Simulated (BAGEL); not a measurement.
# RI-MP2/cc-pVDZ (density fitting with qzvpp-jkfit) run of C2H4O2Si (SMILES C1=CO[SiH2]O1)

Aim: the energy change on altering one bond length of C2H4O2Si at RI-MP2/cc-pVDZ (density fitting with qzvpp-jkfit), from 2 runs. 

The calculation is run with BAGEL 1.2.2.

16 further runs of the same task are left out: 16 set aside as unsound or not needed.

### 1 The structure to begin with

C2H4O2Si: 9 atoms, total charge 0, spin state singlet. SMILES: `C1=CO[SiH2]O1`. The shape is that of a GFN2-xTB optimisation.

Bond lengths: C1–C2 1.325 Å, C2–O3 1.368 Å, O3–Si4 1.657 Å, C1–O5 1.369 Å, Si4–O5 1.657 Å, C1–H6 1.072 Å, C2–H7 1.072 Å, Si4–H8 1.454 Å, Si4–H9 1.454 Å. Some angles: C1–C2–O3 113.7°, C2–C1–O5 113.7°, C2–O3–Si4 109.2°, O3–Si4–O5 94.1°, C1–O5–Si4 109.2°, C1–C2–H7 129.5°, O3–C2–H7 116.8°, C2–C1–H6 129.5°, O5–C1–H6 116.8°, O3–Si4–H8 110.8°.

### 2 The energy at RI-MP2/cc-pVDZ (density fitting with qzvpp-jkfit)

Input file input.json:

```json
{ "bagel": [

{
  "title": "molecule",
  "basis": "cc-pvdz.json",
  "df_basis": "qzvpp-jkfit",
  "angstrom": true,
  "geometry": [
    { "atom": "C", "xyz": [    0.373560,    1.089810,   -0.479510 ] },
    { "atom": "C", "xyz": [    1.102730,    0.422090,    0.402540 ] },
    { "atom": "O", "xyz": [    0.530910,   -0.750840,    0.814740 ] },
    { "atom": "Si", "xyz": [   -0.924820,   -0.947080,    0.048140 ] },
    { "atom": "O", "xyz": [   -0.804560,    0.471240,   -0.800470 ] },
    { "atom": "H", "xyz": [    0.575200,    2.024760,   -0.963670 ] },
    { "atom": "H", "xyz": [    2.055620,    0.669670,    0.826730 ] },
    { "atom": "H", "xyz": [   -0.886430,   -2.090700,   -0.848530 ] },
    { "atom": "H", "xyz": [   -2.022210,   -0.888960,    1.000040 ] }
  ]
},
{ "title": "hf" },
{ "title": "mp2", "ncore": 9 }

]}
```

The basis set cc-pVDZ is read from a file made from the Basis Set Exchange's data (not shown).

Run with:

```sh
$ BAGEL_NUM_THREADS=1 BAGEL input.json > input.out
```

The log of the run:

```text
* using 1 threads per process

  ===============================================================
  ===============================================================

  *** Geometry ***

  { "atom" : "C", "xyz" : [      0.705926,      2.059442,     -0.906143 ] },
  { "atom" : "C", "xyz" : [      2.083858,      0.797635,      0.760690 ] },
  { "atom" : "O", "xyz" : [      1.003274,     -1.418882,      1.539635 ] },
  { "atom" : "Si", "xyz" : [     -1.747657,     -1.789722,      0.090971 ] },
  { "atom" : "O", "xyz" : [     -1.520398,      0.890515,     -1.512669 ] },
  { "atom" : "H", "xyz" : [      1.086970,      3.826242,     -1.821072 ] },
  { "atom" : "H", "xyz" : [      3.884559,      1.265493,      1.562293 ] },
  { "atom" : "H", "xyz" : [     -1.675110,     -3.950850,     -1.603489 ] },
  { "atom" : "H", "xyz" : [     -3.821423,     -1.679891,      1.889802 ] },

  Number of auxiliary basis functions:      504

  Since a DF basis is specified, we compute 2- and 3-index integrals:
    o Being stored without compression. Storage requirement is 0.036 GB

  Number of basis functions:       94
  Number of electrons      :       46

    * METHOD: MOLECULE                             0.28

  *** RHF ***

  === Nuclear Repulsion ===
   236.5934516921

      * DIIS with orbital gradients will be used.

  === RHF iteration (cc-pvdz.json) ===
      0       -516.51830338          0.01434612           0.08
      1       -516.67602941          0.01042615           0.07
      2       -516.75598157          0.00134942           0.08
      3       -516.75780558          0.00034208           0.08
      4       -516.75788337          0.00006829           0.07
      5       -516.75788823          0.00001621           0.07
      6       -516.75788864          0.00000477           0.07
      7       -516.75788868          0.00000124           0.07
      8       -516.75788869          0.00000050           0.08
      9       -516.75788869          0.00000017           0.07
     10       -516.75788869          0.00000004           0.07
     11       -516.75788869          0.00000001           0.07
     12       -516.75788869          0.00000001           0.07
    * SCF iteration converged.

    * Permanent dipole moment:
           (   -0.013651,    -0.013550,     0.000349) a.u.

    * METHOD: HF                                   1.15

  *** RHF ***

  === Nuclear Repulsion ===
   236.5934516921

      * DIIS with orbital gradients will be used.

  === RHF iteration (cc-pvdz.json) ===
      0       -516.75788869          0.00000000           0.07
    * SCF iteration converged.

    * Permanent dipole moment:
           (   -0.013650,    -0.013550,     0.000349) a.u.

  === DF-MP2 calculation ===

    * freezing 9 orbitals
    * 3-index integral transformation done
    * assembly done

      MP2 correlation energy:   -0.7107407275      0.06

      MP2 total energy:       -517.4686294144

    * METHOD: MP2                                  0.23

  ===============================================================
```

Run time: 1.8 s. Hardware: 1 thread of Arm Neoverse V1, shared host; peak memory 0.14 GiB.

### 3 The distorted shape, same level

Input file calc.json:

```json
{ "bagel" : [

{
  "title" : "molecule",
  "basis" : "cc-pvdz.json",
  "df_basis" : "qzvpp-jkfit",
  "angstrom" : true,
  "geometry" : [
    { "atom" : "C", "xyz" : [   -0.769864,    0.792725,   -0.988518 ] },
    { "atom" : "C", "xyz" : [   -0.040694,    0.125005,   -0.106468 ] },
    { "atom" : "O", "xyz" : [   -0.612514,   -1.047925,    0.305732 ] },
    { "atom" : "Si", "xyz" : [   -2.068244,   -1.244165,   -0.460868 ] },
    { "atom" : "O", "xyz" : [   -1.947984,    0.174155,   -1.309478 ] },
    { "atom" : "H", "xyz" : [   -0.568224,    1.727675,   -1.472678 ] },
    { "atom" : "H", "xyz" : [    2.055620,    0.669670,    0.826730 ] },
    { "atom" : "H", "xyz" : [   -2.029854,   -2.387785,   -1.357538 ] },
    { "atom" : "H", "xyz" : [   -3.165634,   -1.186045,    0.491032 ] }
  ]
},
{
  "title" : "hf"
},
{
  "title" : "mp2",
  "ncore" : 9
}

]}
```

The basis set cc-pVDZ is read from a file made from the Basis Set Exchange's data (not shown).

Run with:

```sh
$ BAGEL_NUM_THREADS=1 BAGEL calc.json > calc.out
```

The log of the run:

```text
* using 1 threads per process

  ===============================================================
  ===============================================================

  *** Geometry ***

  { "atom" : "C", "xyz" : [     -1.454832,      1.498033,     -1.868028 ] },
  { "atom" : "C", "xyz" : [     -0.076901,      0.236225,     -0.201195 ] },
  { "atom" : "O", "xyz" : [     -1.157484,     -1.980291,      0.577750 ] },
  { "atom" : "Si", "xyz" : [     -3.908415,     -2.351131,     -0.870914 ] },
  { "atom" : "O", "xyz" : [     -3.681156,      0.329105,     -2.474555 ] },
  { "atom" : "H", "xyz" : [     -1.073788,      3.264833,     -2.782958 ] },
  { "atom" : "H", "xyz" : [      3.884559,      1.265493,      1.562293 ] },
  { "atom" : "H", "xyz" : [     -3.835868,     -4.512260,     -2.565375 ] },
  { "atom" : "H", "xyz" : [     -5.982181,     -2.241300,      0.927916 ] },

  Number of auxiliary basis functions:      504

  Since a DF basis is specified, we compute 2- and 3-index integrals:
    o Being stored without compression. Storage requirement is 0.036 GB

  Number of basis functions:       94
  Number of electrons      :       46

    * METHOD: MOLECULE                             0.29

  *** RHF ***

  === Nuclear Repulsion ===
   232.7235321609

      * DIIS with orbital gradients will be used.

  === RHF iteration (cc-pvdz.json) ===
      0       -516.21671441          0.01552282           0.08
      1       -516.39746112          0.01249844           0.08
      2       -516.52408195          0.00172265           0.09
      3       -516.52833625          0.00050056           0.18
      4       -516.52867229          0.00030548           0.26
      5       -516.52878094          0.00009088           0.26
      6       -516.52879878          0.00005519           0.27
      7       -516.52880343          0.00001872           0.26
      8       -516.52880404          0.00000714           0.13
      9       -516.52880410          0.00000258           0.08
     10       -516.52880411          0.00000140           0.08
     11       -516.52880412          0.00000059           0.08
     12       -516.52880412          0.00000016           0.08
     13       -516.52880412          0.00000010           0.08
     14       -516.52880412          0.00000003           0.08
     15       -516.52880412          0.00000001           0.08
    * SCF iteration converged.

    * Permanent dipole moment:
           (    0.444929,     0.148428,     0.176519) a.u.

    * METHOD: HF                                   2.35

  *** RHF ***

  === Nuclear Repulsion ===
   232.7235321609

      * DIIS with orbital gradients will be used.

  === RHF iteration (cc-pvdz.json) ===
      0       -516.52880412          0.00000000           0.08
    * SCF iteration converged.

    * Permanent dipole moment:
           (    0.444930,     0.148428,     0.176520) a.u.

  === DF-MP2 calculation ===

    * freezing 9 orbitals
    * 3-index integral transformation done
    * assembly done

      MP2 correlation energy:   -0.7480555304      0.06

      MP2 total energy:       -517.2768596460

    * METHOD: MP2                                  0.24

  ===============================================================
```

Run time: 3.3 s. Hardware: 1 thread of Arm Neoverse V1, shared host; peak memory 0.14 GiB.

### 4 What came out

At RI-MP2/cc-pVDZ (density fitting with qzvpp-jkfit), 9 core orbitals frozen:

```
                                                         quantity          value
                                        first shape: total energy  -517.46863 Eh
         first shape: correlation energy (9 core orbitals frozen)     -710.7 mEh
                                    distorted shape: total energy  -517.27686 Eh
     distorted shape: correlation energy (9 core orbitals frozen)     -748.1 mEh
energy change with the C2–H7 bond stretched from 1.072 to 2.358 Å       5.218 eV
```

In words: One bond (distorted shape) is far stretched, which a spin-restricted single reference describes badly; perturbation theory on it can break down and give far too much correlation. With the C2–H7 bond stretched from 1.072 to 2.358 Å the energy rises by 5.22 eV (503 kJ/mol). The first shape isn't relaxed at this level, so the change isn't measured from a minimum. A restricted reference can't describe the breaking bond well at this length.
